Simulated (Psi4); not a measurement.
# InH2 (SMILES [InH2]): UM06-2X/def2-TZVP (core potential, sweep point 3)

Aim: the vertical doublet–quartet gap of InH2 at UM06-2X/def2-TZVP (core potential, sweep point 3), from 2 runs. Input form: a Python script.

Program for the calculation: Psi4 1.11.

### Step 1. Starting point

InH2 has 3 atoms, charge 0, and is taken as a doublet. SMILES: `[InH2]`. The shape is that of a PBE0-D4/def2-TZVP optimisation.

Bond lengths: In1–H2 1.758 Å, In1–H3 1.758 Å. Angles: H2–In1–H3 120.6°.

### Step 2. A single-point energy at UM06-2X/def2-TZVP (core potential, sweep point 3)

Input file calc.py:

```python
import psi4

psi4.set_memory('1600 MB')
psi4.set_num_threads(1)
psi4.core.set_output_file('psi4.out', False)

mol = psi4.geometry("""
0 2
In     0.72678867    -0.80388949     0.28308097
H      1.30636767     2.39125944     0.98568115
H     -2.05394332    -1.70982420    -1.29389548
units bohr
symmetry c1
""")

psi4.set_options({
    'reference': 'uks',
    'puream': True,
    'scf_type': 'pk',
    'dft_radial_points': 99,
    'dft_spherical_points': 590,
    'maxiter': 150,
})

result, w = psi4.energy("m06-2x/def2-TZVP", return_wfn=True)
print('E =', round(result, 9))
for k, v in sorted(psi4.core.scalar_variables().items()):
    print(f'{k:45s} {v:18.10f}')
```

Started as:

```
python calc.py
```

psi4.out:

```text
[...]
    !!!  WARNING: ECP capability is in beta. Please check occupations closely.  !!!
[...]
  Running in c1 symmetry.
[...]
  Nuclear repulsion =   12.814194973493310
[...]
  Multiplicity = 2
[...]
  Nalpha       = 12
  Nbeta        = 11
[...]
    Number of basis functions: 62
[...]
   @UKS iter   1:  -191.11558646706430   -8.67927e-01   6.86282e-03 DIIS/ADIIS
[...]
   @UKS iter   9:  -191.19578066386086   -8.67288e-08   5.68369e-07 DIIS
[...]
   @S^2 Observed:                7.547018597E-01
[...]
    Orbital Energies [Eh]
    ---------------------
    Alpha Occupied:
       1A     -4.881018     2A     -3.261941     3A     -3.254291
       4A     -3.250334     5A     -0.882118     6A     -0.877595
       7A     -0.874383     8A     -0.873516     9A     -0.869672
      10A     -0.468189    11A     -0.347572    12A     -0.234689
    Alpha Virtual:
      13A     -0.049758    14A      0.053593    15A      0.055516
      16A      0.086404    17A      0.104606    18A      0.113195
      19A      0.171362    20A      0.183349    21A      0.184696
      22A      0.185672    23A      0.296221    24A      0.311053
      25A      0.391001    26A      0.427597    27A      0.564760
[...]
  @UKS Final Energy:  -191.19578066386086
   => Energetics <=
    Nuclear Repulsion Energy =             12.8141949734933096
    One-Electron Energy =                -361.2985473869720181
    Two-Electron Energy =                 165.7420092765524942
    DFT Exchange-Correlation Energy =      -8.4534375269346711
    Empirical Dispersion Energy =           0.0000000000000000
    VV10 Nonlocal Energy =                  0.0000000000000000
    Total Energy =                       -191.1957806638608588
[...]
 Multipole Moments:
 ------------------------------------------------------------------------------------
     Multipole            Electronic (a.u.)      Nuclear  (a.u.)        Total (a.u.)
 ------------------------------------------------------------------------------------
 L = 1.  Multiply by 2.5417464519 to convert [e a0] to [Debye]
 Dipole X            :          2.0306944           -1.8881271            0.1425673
 Dipole Y            :         -1.9857070            1.8464449           -0.1392621
 Dipole Z            :          0.0000926           -0.0000000            0.0000926
 Magnitude           :                                                    0.1992972
[...]
```

On the terminal:

```text
E = -191.195780664
CURRENT ENERGY                                   -191.1957806639
CURRENT REFERENCE ENERGY                         -191.1957806639
DD SOLVATION ENERGY                                 0.0000000000
DFT FUNCTIONAL TOTAL ENERGY                      -191.1957806639
DFT TOTAL ENERGY                                 -191.1957806639
DFT VV10 ENERGY                                     0.0000000000
DFT XC ENERGY                                      -8.4534375269
GRID ELECTRONS ALPHA                               11.9999998556
GRID ELECTRONS BETA                                10.9999998841
GRID ELECTRONS TOTAL                               22.9999997398
NUCLEAR REPULSION ENERGY                           12.8141949735
ONE-ELECTRON ENERGY                              -361.2985473870
PCM POLARIZATION ENERGY                             0.0000000000
PE ENERGY                                           0.0000000000
SCF ITERATION ENERGY                             -191.1957806639
SCF ITERATIONS                                      9.0000000000
SCF TOTAL ENERGY                                 -191.1957806639
TWO-ELECTRON ENERGY                               165.7420092766
XC GRID RADIAL POINTS                              99.0000000000
XC GRID SPHERICAL POINTS                          590.0000000000
XC GRID TOTAL POINTS                           168408.0000000000
```

Wall time 15 s (1 thread of Intel Xeon Platinum 8259CL at 2.50GHz (Skylake/Cascade Lake), shared host); peak memory 0.93 GiB.

### Step 3. The quartet, same level

Input file calc.py:

```python
import psi4

psi4.set_memory('1600 MB')
psi4.set_num_threads(1)
psi4.set_output_file('psi4.out', False)

mol = psi4.geometry("""
0 4
In     0.72678867    -0.80388949     0.28308097
H      1.30636767     2.39125944     0.98568115
H     -2.05394332    -1.70982420    -1.29389548
units bohr
symmetry c1
""")

options = {'basis': 'def2-TZVP', 'reference': 'uks', 'puream': True, 'scf_type': 'pk', 'dft_radial_points': 99, 'dft_spherical_points': 590, 'maxiter': 150}
psi4.set_options(options)

e_tot = psi4.energy("m06-2x", molecule=mol)
print(f'total energy {e_tot:.8f} hartree = {e_tot * 27.211386:.5f} eV')
for k, v in sorted(psi4.core.scalar_variables().items()):
    print(f'{k:45s} {v:18.10f}')
```

Started as:

```
python calc.py
```

psi4.out:

```text
[...]
    !!!  WARNING: ECP capability is in beta. Please check occupations closely.  !!!
[...]
  Running in c1 symmetry.
[...]
  Nuclear repulsion =   12.814194973493310
[...]
  Multiplicity = 4
[...]
  Nalpha       = 13
  Nbeta        = 10
[...]
    Number of basis functions: 62
[...]
   @UKS iter   1:  -190.96341725960525   -7.15758e-01   6.94481e-03 ADIIS/DIIS
[...]
   @UKS iter  11:  -191.04233038539664   -3.53523e-08   3.33806e-07 DIIS
[...]
   @S^2 Observed:                3.766271937E+00
[...]
    Orbital Energies [Eh]
    ---------------------
    Alpha Occupied:
       1A     -4.885854     2A     -3.263894     3A     -3.260373
       4A     -3.255751     5A     -0.891596     6A     -0.888377
       7A     -0.877272     8A     -0.875518     9A     -0.874143
      10A     -0.539668    11A     -0.446982    12A     -0.269572
      13A     -0.176817
    Alpha Virtual:
      14A      0.025273    15A      0.051711    16A      0.093359
      17A      0.096428    18A      0.107583    19A      0.157116
      20A      0.157453    21A      0.173336    22A      0.174224
      23A      0.287474    24A      0.296743    25A      0.359591
[...]
  @UKS Final Energy:  -191.04233038539664
   => Energetics <=
    Nuclear Repulsion Energy =             12.8141949734933096
    One-Electron Energy =                -360.9290847914882079
    Two-Electron Energy =                 165.4962399247424969
    DFT Exchange-Correlation Energy =      -8.4236804921442481
    Empirical Dispersion Energy =           0.0000000000000000
    VV10 Nonlocal Energy =                  0.0000000000000000
    Total Energy =                       -191.0423303853966388
[...]
 Multipole Moments:
 ------------------------------------------------------------------------------------
     Multipole            Electronic (a.u.)      Nuclear  (a.u.)        Total (a.u.)
 ------------------------------------------------------------------------------------
 L = 1.  Multiply by 2.5417464519 to convert [e a0] to [Debye]
 Dipole X            :          1.6223833           -1.8881271           -0.2657439
 Dipole Y            :         -1.5867804            1.8464449            0.2596645
 Dipole Z            :          0.0000098           -0.0000000            0.0000098
 Magnitude           :                                                    0.3715447
[...]
```

Standard output:

```text
total energy -191.04233039 hartree = -5198.52659 eV
CURRENT ENERGY                                   -191.0423303854
CURRENT REFERENCE ENERGY                         -191.0423303854
DD SOLVATION ENERGY                                 0.0000000000
DFT FUNCTIONAL TOTAL ENERGY                      -191.0423303854
DFT TOTAL ENERGY                                 -191.0423303854
DFT VV10 ENERGY                                     0.0000000000
DFT XC ENERGY                                      -8.4236804921
GRID ELECTRONS ALPHA                               12.9999999175
GRID ELECTRONS BETA                                 9.9999999577
GRID ELECTRONS TOTAL                               22.9999998752
NUCLEAR REPULSION ENERGY                           12.8141949735
ONE-ELECTRON ENERGY                              -360.9290847915
PCM POLARIZATION ENERGY                             0.0000000000
PE ENERGY                                           0.0000000000
SCF ITERATION ENERGY                             -191.0423303854
SCF ITERATIONS                                     11.0000000000
SCF TOTAL ENERGY                                 -191.0423303854
TWO-ELECTRON ENERGY                               165.4962399247
XC GRID RADIAL POINTS                              99.0000000000
XC GRID SPHERICAL POINTS                          590.0000000000
XC GRID TOTAL POINTS                           168408.0000000000
```

It took 19 s on 1 thread of Intel Xeon Platinum 8259CL at 2.50GHz (Skylake/Cascade Lake), shared host; peak memory 0.93 GiB.

### Step 4. Results

At UM06-2X/def2-TZVP (core potential, sweep point 3):

| quantity | value |
| --- | --- |
| doublet: total energy | -191.19578 Eh |
| doublet: dipole moment | 0.51 D |
| doublet: HOMO energy (highest over α and β) | -6.39 eV |
| doublet: LUMO energy (lowest over α and β) | -2.70 eV |
| doublet: ⟨S²⟩ | 0.755 |
| quartet: total energy | -191.04233 Eh |
| quartet: dipole moment | 0.94 D |
| quartet: HOMO energy (highest over α and β) | -4.81 eV |
| quartet: ⟨S²⟩ | 3.766 |
| vertical energy of the quartet above the doublet | 4.176 eV |

**Reading.** At this shape the quartet lies 4.18 eV (96 kcal/mol) above the doublet.
